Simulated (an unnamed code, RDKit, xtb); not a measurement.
# C5H8NOP: ranking a sample of isomers, part 2 of 2

Which of a sample of isomers of C5H8NOP is the most stable in the gas at 298.15 K, and what are its properties? The sample is small against all isomers, and the most stable one of this formula need not be in it.

xtb, the unnamed code and PySCF; isolated molecules.

### 10 c126a at MP2/def2-TZVPP

File input.yaml:

```yaml
crystal:
  periodic: [false, false, false]
  atoms:
    - {symbol: C, position_ang: [0.459212, 2.865228, -2.233741]}
    - {symbol: C, position_ang: [-0.318765, 1.058393, -0.973812]}
    - {symbol: C, position_ang: [-1.138835, -0.698250, 0.301638]}
    - {symbol: C, position_ang: [-1.100655, -2.116534, 0.779350]}
    - {symbol: C, position_ang: [-2.015924, 0.315617, 0.632033]}
    - {symbol: N, position_ang: [-0.189044, -0.252293, -0.607971]}
    - {symbol: O, position_ang: [0.599720, 1.502844, -1.858120]}
    - {symbol: P, position_ang: [-1.675566, 1.872079, -0.193116]}
    - {symbol: H, position_ang: [1.269731, 3.085833, -2.952074]}
    - {symbol: H, position_ang: [0.545955, 3.532399, -1.346824]}
    - {symbol: H, position_ang: [-0.530334, 3.045361, -2.710823]}
    - {symbol: H, position_ang: [0.557320, -0.839615, -0.987615]}
    - {symbol: H, position_ang: [-0.150270, -2.357828, 1.303890]}
    - {symbol: H, position_ang: [-1.928372, -2.295450, 1.490018]}
    - {symbol: H, position_ang: [-1.211494, -2.843795, -0.054512]}
    - {symbol: H, position_ang: [-2.844108, 0.169912, 1.338400]}
basis:
  gaussian:
    orbitals: def2-TZVPP
correlation:
  method: mp2
  frozen_orbitals: {C: 1, O: 1, "N": 1, H: 0, P: 5}
```

The run is started by

```
$ dft run input.yaml --threads 4 --pin off --max-ram 7830MiB --events-out events.jsonl --progress --plain --runs-dir runs
```

Output:

```text
Warning: RAYON_NUM_THREADS=4 ignored (pool sized by the plan → 4); use --threads N
Functional definition: HF
  name "HF"
  exchange = exact_x
  correlation = 0
2238 factors; integrals over basis functions are off by at most 1.0e-3 eV
mean field evaluation 1: about -18067.0432 eV, gradient 4.2e1 eV
mean field evaluation 2: about -18067.6332 eV, gradient 4.2e1 eV
mean field evaluation 4: about -18072.3888 eV, gradient 6.2e0 eV
mean field evaluation 8: about -18072.5157 eV, gradient 4.8e-1 eV
mean field evaluation 16: about -18072.5172 eV, gradient 1.8e-6 eV
mean field -18072.51719801 eV, -664.1527570348 hartree, gradient 1.8e-6 eV, S^2 0.000000; 0 other end points of the search recorded, 0 dependent functions left out
12 core orbitals not correlated: weight in the atoms' cores, before any rotation towards them, 1.000 or more for the frozen orbitals, at most 0.000 for the correlated occupied ones
reference -18072.51719801 eV, -664.1527570348 hartree; 22, 22 occupied and 337, 337 virtual orbitals, 2238 factors
second order -38.42220275 eV of doubles, -0.00000000 eV of singles
Total energy: -18110.93940076 eV, -665.5647469424 hartree
```

It took 13 s on 4 threads of Arm Neoverse V1, shared host; peak memory 1.4 GiB.

### 11 c266c at CCSD(T)/def2-SVP

File input.yaml:

```yaml
crystal:
  periodic: [false, false, false]
  atoms:
    - {symbol: C, position_ang: [-1.591003, -1.289037, -0.547197]}
    - {symbol: C, position_ang: [0.380427, 0.253738, 0.706629]}
    - {symbol: C, position_ang: [-0.413595, 0.920203, 1.713790]}
    - {symbol: C, position_ang: [0.423944, 1.144476, 2.779441]}
    - {symbol: C, position_ang: [1.642030, 0.141131, 1.254829]}
    - {symbol: "N", position_ang: [1.159105, -1.365164, -1.296353]}
    - {symbol: O, position_ang: [1.675488, 0.675814, 2.511219]}
    - {symbol: P, position_ang: [-0.111044, -0.229543, -0.986680]}
    - {symbol: H, position_ang: [-2.403059, -0.649584, -0.143277]}
    - {symbol: H, position_ang: [-1.970257, -1.776791, -1.467902]}
    - {symbol: H, position_ang: [-1.342677, -2.063262, 0.208544]}
    - {symbol: H, position_ang: [1.167475, -2.227146, -0.736133]}
    - {symbol: H, position_ang: [1.287462, -1.578291, -2.288929]}
    - {symbol: H, position_ang: [-1.472592, 1.195787, 1.651137]}
    - {symbol: H, position_ang: [0.285468, 1.606174, 3.762640]}
    - {symbol: H, position_ang: [2.577592, -0.274800, 0.870176]}
basis:
  gaussian: {orbitals: def2-SVP}
magnetization: {spin_polarized: false}
correlation: {method: ccsd_t, frozen_orbitals: {C: 1, O: 1, "N": 1, H: 0, P: 5}}
```

The run is started by

```
$ dft run input.yaml --threads 4 --pin off --max-ram 7830MiB --events-out events.jsonl --progress --plain --runs-dir runs
```

Output, cut to the lines that bear on the results:

```text
Warning: RAYON_NUM_THREADS=4 ignored (pool sized by the plan → 4); use --threads N
[... 2 set-up lines as earlier in the session ...]
[...]
1580 factors; integrals over basis functions are off by at most 1.3e-3 eV
[...]
mean field -18059.29767163 eV, -663.6669484007 hartree, gradient 2.0e-6 eV, S^2 0.000000; 0 other end points of the search recorded, 0 dependent functions left out; unrestricted orbitals would lower it
12 core orbitals not correlated: weight in the atoms' cores, before any rotation towards them, 1.000 or more for the frozen orbitals, at most 0.000 for the correlated occupied ones
reference -18059.29767163 eV, -663.6669484007 hartree; 22, 22 occupied and 122, 122 virtual orbitals, 1580 factors
second order -30.97567112 eV of doubles, -0.00000000 eV of singles
cycle   1  -31.48081497 eV  change   -5.1e-1 eV  update   1.4e-1
[...]
cycle   9  -32.56271557 eV  change   -2.8e-5 eV  update   5.5e-5
perturbative correction -1.24303766 eV, -0.0456807914 hartree
Total energy: -18093.10342486 eV, -664.9092869177 hartree
```

Run time: 51 s. Hardware: 4 threads of Arm Neoverse V1, shared host; peak memory 1.6 GiB.

For c266c, c512a the log finds that unrestricted Hartree-Fock orbitals lie lower, a sign to watch the closed-shell reference there.

### 12 The ranking

Energies in kcal/mol from c512a; G adds the thermal terms to the CCSD(T)/def2-SVP + MP2/def2-TZVPP - MP2/def2-SVP energy. The columns left of the relaxed level are at the tight-binding geometries.

| label | SMILES | spin | GFN2-xTB | HF/STO-3G | r2SCAN-D4/def2-SVP | PBE-D3(BJ)/def2-SVP | HF/def2-SVP | MP2/def2-SVP | CCSD(T)/def2-SVP + MP2/def2-TZVPP - MP2/def2-SVP | G | share at equilibrium | T1 |
| --- | --- | --- | --- | --- | --- | --- | --- | --- | --- | --- | --- | --- |
| c512a | C=C(C)[P@H](=O)CC#N | singlet | 0.0 | 0.0 | 0.0 | 0.0 | 0.0 | 0.0 | 0.0 | 0.0 | 100.0 % | 0.014 |
| c266c | C[P@](N)c1ccoc1 | singlet | -3.2 | -102.8 | -11.4 | -11.2 | -0.1 | -0.1 | 6.2 | 9.6 | < 0.1 % | 0.013 |
| c126a | COc1[nH]c(C)cp1 | singlet | -8.5 | -103.5 | -17.4 | -17.1 | -2.4 | -5.7 | 9.3 | 14.2 | < 0.1 % | 0.013 |

Lowest found: c512a, `C=C(C)[P@H](=O)CC#N`, a singlet. Bond lengths: C1–C2 1.349 Å, C2–C3 1.504 Å, C4–C5 1.450 Å, C5–N6 1.173 Å, C2–P8 1.830 Å, C4–P8 1.880 Å, O7–P8 1.510 Å, C1–H9 1.103 Å, C1–H10 1.102 Å, C3–H11 1.110 Å, C3–H12 1.108 Å, C3–H13 1.110 Å, P8–H14 1.443 Å, C4–H15 1.110 Å, C4–H16 1.110 Å. Some angles: C1–C2–C3 125.9°, C1–C2–P8 114.0°, C3–C2–P8 120.1°, C4–C5–N6 176.7°, C5–C4–P8 115.1°, C2–P8–C4 106.5°, C2–P8–O7 115.8°, C4–P8–O7 110.9°, C2–C1–H9 121.2°, C2–C1–H10 120.3°.

```xyz
16

C    -0.4684   -0.2235   -1.9104
C     0.1149    0.7088   -1.1297
C     0.1474    2.1880   -1.3986
C     0.0942    0.7463    1.8424
C     0.1883    2.1874    1.9734
N     0.3014    3.3536    2.0229
O     1.0233   -1.4814    0.4235
P     0.9636    0.0253    0.3399
H    -0.9974    0.0570   -2.8368
H    -0.4155   -1.2902   -1.6369
H     1.1857    2.5812   -1.3756
H    -0.2866    2.4138   -2.3923
H    -0.4142    2.7637   -0.6342
H     2.2107    0.7499    0.3825
H    -0.9631    0.4139    1.7821
H     0.5576    0.2380    2.7139
```

### 13 Results

The summary covers parts 1 to 2.

```
                                 quantity                                                                    value
                   lowest structure found                                             C=C(C)[P@H](=O)CC#N, singlet
                            next finalist                       C[P@](N)c1ccoc1, singlet, 9.6 kcal/mol higher in G
share at equilibrium, among the finalists                                                                  100.0 %
                                   funnel  14 starts, 14 minima at GFN2-xTB, 9 screening runs, 3 relaxed, 3 ranked
```

`C=C(C)[P@H](=O)CC#N` comes out lowest. Among the finalists first place is clear (9.6 kcal/mol); structures outside the list aren't covered. GFN2-xTB, HF/STO-3G, r2SCAN-D4/def2-SVP, PBE-D3(BJ)/def2-SVP, HF/def2-SVP and MP2/def2-SVP favour the singlet COc1[nH]c(C)cp1. 3 minima inside the window were never screened. The search is not exhaustive (a finite list of starts, one conformer a finalist), so a lower isomer can't be ruled out. Only 5 drawn patterns were tried, so whole families of isomers are missing, and the result ranks this sample alone. The lowest isomer need not be the one that is made and kept in a bottle, which depends on barriers.
